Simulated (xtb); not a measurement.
**GFN0-xTB run of C2H8FGaN− (SMILES CC[NH][GaH2-][F])**

What is the energy change on altering one bond length of C2H8FGaN− at GFN0-xTB? 

The results are computed with xtb 6.7.1.

4 further runs of the same task are left out: 4 set aside as unsound or not needed.

## (1) Starting point

The species is C2H8FGaN− (13 atoms), meant as a singlet with charge -1. As SMILES, `CC[NH][GaH2-][F]`. The shape comes from GFN2-xTB, which is rough for such elements, and wasn't checked as a minimum. This is one conformer, not always the lowest.

Bond lengths: C1–C2 1.537 Å, C2–N3 1.438 Å, N3–Ga4 1.875 Å, Ga4–F5 1.815 Å, C1–H6 1.088 Å, C1–H7 1.091 Å, C1–H8 1.090 Å, C2–H9 1.110 Å, C2–H10 1.096 Å, N3–H11 1.017 Å, Ga4–H12 1.561 Å, Ga4–H13 1.560 Å. Some angles: C1–C2–N3 113.9°, C2–N3–Ga4 125.4°, N3–Ga4–F5 113.1°, C1–C2–H9 108.2°, C1–C2–H10 108.4°, N3–C2–H9 111.2°, N3–C2–H10 107.3°, C2–C1–H6 108.7°, C2–C1–H7 111.1°, C2–C1–H8 110.3°.

## (2) Energy and forces at GFN0-xTB

in.coord reads:

```
$coord angs
    -0.9665800    -1.0994900     1.0293400  C
     0.4267300    -0.4721500     0.8680900  C
     0.7812200    -0.1814600    -0.4943500  N
     0.4687100     1.4446200    -1.3749700  Ga
    -1.2917600     1.7632800    -1.6777200  F
    -1.7026300    -0.4379300     0.5765400  H
    -1.2114400    -1.2471800     2.0822500  H
    -1.0088300    -2.0622900     0.5194800  H
     1.1688400    -1.1486000     1.3404900  H
     0.4450600     0.4760100     1.4183800  H
     0.8300000    -1.0424600    -1.0333800  H
     1.1335700     1.3797700    -2.7858100  H
     0.9271000     2.6279000    -0.4683500  H
$end
```

Run with:

```bash
$ xtb in.coord -c -1 --grad --gfn 0 | tee run.log
```

What it wrote:

```text
* xtb version 6.7.1
[...]
          :  # basis functions                  42          :
[...]
          :  # electrons                        32          :
[...]
 Zeroth order Hamiltonian       ...        0 min,  0.000 sec ( 12.191%)
[...]
         ::                     SUMMARY                     ::
         :::::::::::::::::::::::::::::::::::::::::::::::::::::
         :: total energy             -18.302413006837 Eh    ::
         :: gradient norm              0.027285439235 Eh/a0 ::
         :: HOMO-LUMO gap              6.940932570442 eV    ::
         ::.................................................::
         :: H0 energy                -17.197207161379 Eh    ::
         :: repulsion energy           0.147483040744 Eh    ::
         :: electrostat energy        -1.236199301728 Eh    ::
         :: -> Gsolv                   0.000000000000 Eh    ::
         ::    -> Gsasa                0.000000000000 Eh    ::
         ::    -> Gshift               0.000000000000 Eh    ::
         :: dispersion energy         -0.003884760448 Eh    ::
         :: short-range corr.         -0.012604824026 Eh    ::
         :: add. restraining           0.000000000000 Eh    ::
         :: total charge              -1.000000000000 e     ::
         :::::::::::::::::::::::::::::::::::::::::::::::::::::
[...]
        16        2.0000           -0.4274191             -11.6307 (HOMO)
        17                         -0.1723445              -4.6897 (LUMO)
[...]
     #   Z          covCN         q      C6AA      α(0)
     1   6 C        3.749    -0.412    33.105     8.304
     2   6 C        3.750     0.296    18.151     6.149
     3   7 N        2.574    -0.957    48.518    10.427
     4  31 Ga       3.324     0.484   241.046    33.999
     5   9 F        0.690    -0.338    12.824     4.127
     6   1 H        0.925     0.067     2.115     2.274
     7   1 H        0.924    -0.005     3.149     2.775
     8   1 H        0.924     0.029     2.600     2.522
     9   1 H        0.922    -0.082     4.979     3.490
    10   1 H        0.924    -0.048     4.048     3.146
    11   1 H        0.860     0.248     0.890     1.478
    12   1 H        0.903    -0.149     7.640     4.324
    13   1 H        0.903    -0.134     6.925     4.117
[...]
          | TOTAL ENERGY              -18.302413006837 Eh   |
          | GRADIENT NORM               0.027285439235 Eh/α |
          | HOMO-LUMO GAP               6.940932570442 eV   |
           -------------------------------------------------
[...]
```

Standard error:

```text
normal termination of xtb
```

It took 0.017 s on 1 thread of AMD EPYC 9R45 (Zen 5), shared host.

## (3) The distorted shape, same level

coord reads:

```
$coord angs
    -1.0056050    -0.4106640     1.4605800  C
     0.3877050     0.2166760     1.2993300  C
     0.7421950     0.5073660    -0.0631100  N
     0.4296850     2.1334460    -0.9437300  Ga
    -1.3307850     2.4521060    -1.2464800  F
    -1.7416550     0.2508960     1.0077800  H
    -1.2504650    -0.5583540     2.5134900  H
    -1.0478550    -1.3734640     0.9507200  H
     1.1298150    -0.4597740     1.7717300  H
     0.4060350     1.1648360     1.8496200  H
     0.8300000    -1.0424600    -1.0333800  H
     1.0945450     2.0685960    -2.3545700  H
     0.8880750     3.3167260    -0.0371100  H
$end
```

Run with:

```bash
$ xtb coord --grad -c -1 --uhf 0 --json --gfn0 > out.txt
```

What it wrote:

```text
* xtb version 6.7.1
[...]
[WARNING] Please study the warnings concerning your input carefully
-1- prog_main_parseArguments: The use of '--gfn0' is discouraged, please use '--gfn 0' next time
########################################################################
[...]
          :  # basis functions                  42          :
[...]
          :  # electrons                        32          :
[...]
 Zeroth order Hamiltonian       ...        0 min,  0.000 sec ( 11.802%)
[...]
         ::                     SUMMARY                     ::
         :::::::::::::::::::::::::::::::::::::::::::::::::::::
         :: total energy             -18.209152716387 Eh    ::
         :: gradient norm              0.074586527986 Eh/a0 ::
         :: HOMO-LUMO gap              1.490526357890 eV    ::
         ::.................................................::
         :: H0 energy                -17.068932553491 Eh    ::
         :: repulsion energy           0.127788275062 Eh    ::
         :: electrostat energy        -1.250910090155 Eh    ::
         :: -> Gsolv                   0.000000000000 Eh    ::
         ::    -> Gsasa                0.000000000000 Eh    ::
         ::    -> Gshift               0.000000000000 Eh    ::
         :: dispersion energy         -0.004218924253 Eh    ::
         :: short-range corr.         -0.012879423550 Eh    ::
         :: add. restraining           0.000000000000 Eh    ::
         :: total charge              -1.000000000000 e     ::
         :::::::::::::::::::::::::::::::::::::::::::::::::::::
[...]
        16        2.0000           -0.4252973             -11.5729 (HOMO)
        17                         -0.3705215             -10.0824 (LUMO)
[...]
     #   Z          covCN         q      C6AA      α(0)
     1   6 C        3.749    -0.428    33.596     8.366
     2   6 C        3.750     0.383    16.962     5.944
     3   7 N        1.715    -0.869    48.418    10.327
     4  31 Ga       3.323     0.533   239.695    33.904
     5   9 F        0.690    -0.334    12.774     4.119
     6   1 H        0.925     0.076     2.016     2.220
     7   1 H        0.924     0.001     3.042     2.727
     8   1 H        0.924     0.057     2.236     2.338
     9   1 H        0.922    -0.081     4.927     3.472
    10   1 H        0.924    -0.072     4.680     3.383
    11   1 H        0.000    -0.002     7.689     5.070
    12   1 H        0.903    -0.131     6.815     4.084
    13   1 H        0.903    -0.133     6.890     4.107
[...]
          | TOTAL ENERGY              -18.209152716387 Eh   |
          | GRADIENT NORM               0.074586527986 Eh/α |
          | HOMO-LUMO GAP               1.490526357890 eV   |
           -------------------------------------------------
[...]
```

Standard error:

```text
normal termination of xtb
```

It took 0.017 s on 1 thread of AMD EPYC 9R45 (Zen 5), shared host.

## (4) Summary of results

Level: GFN0-xTB.

| quantity | value |
| --- | --- |
| first shape: total energy | -18.30241 Eh |
| first shape: HOMO energy | -11.63 eV |
| first shape: LUMO energy | -4.69 eV |
| first shape: HOMO–LUMO gap | 6.94 eV |
| first shape: dispersion energy | -10.20 kJ/mol |
| first shape: largest force on an atom | 0.938 eV/Å |
| first shape: mean polarisability (D4 model) | 87.1 bohr³ |
| distorted shape: total energy | -18.20915 Eh |
| distorted shape: HOMO energy | -11.57 eV |
| distorted shape: LUMO energy | -10.08 eV |
| distorted shape: HOMO–LUMO gap | 1.49 eV |
| distorted shape: dispersion energy | -11.08 kJ/mol |
| distorted shape: largest force on an atom | 2.810 eV/Å |
| distorted shape: mean polarisability (D4 model) | 90.1 bohr³ |
| energy change with the N3–H11 bond stretched from 1.017 to 1.831 Å | 2.538 eV |

In words: With the N3–H11 bond stretched from 1.017 to 1.831 Å the energy rises by 2.54 eV (245 kJ/mol). The first shape isn't relaxed at this level, so the change isn't measured from a minimum. The largest force (first shape) is 0.94 eV/Å: the shape isn't a stationary point for this species at this level.
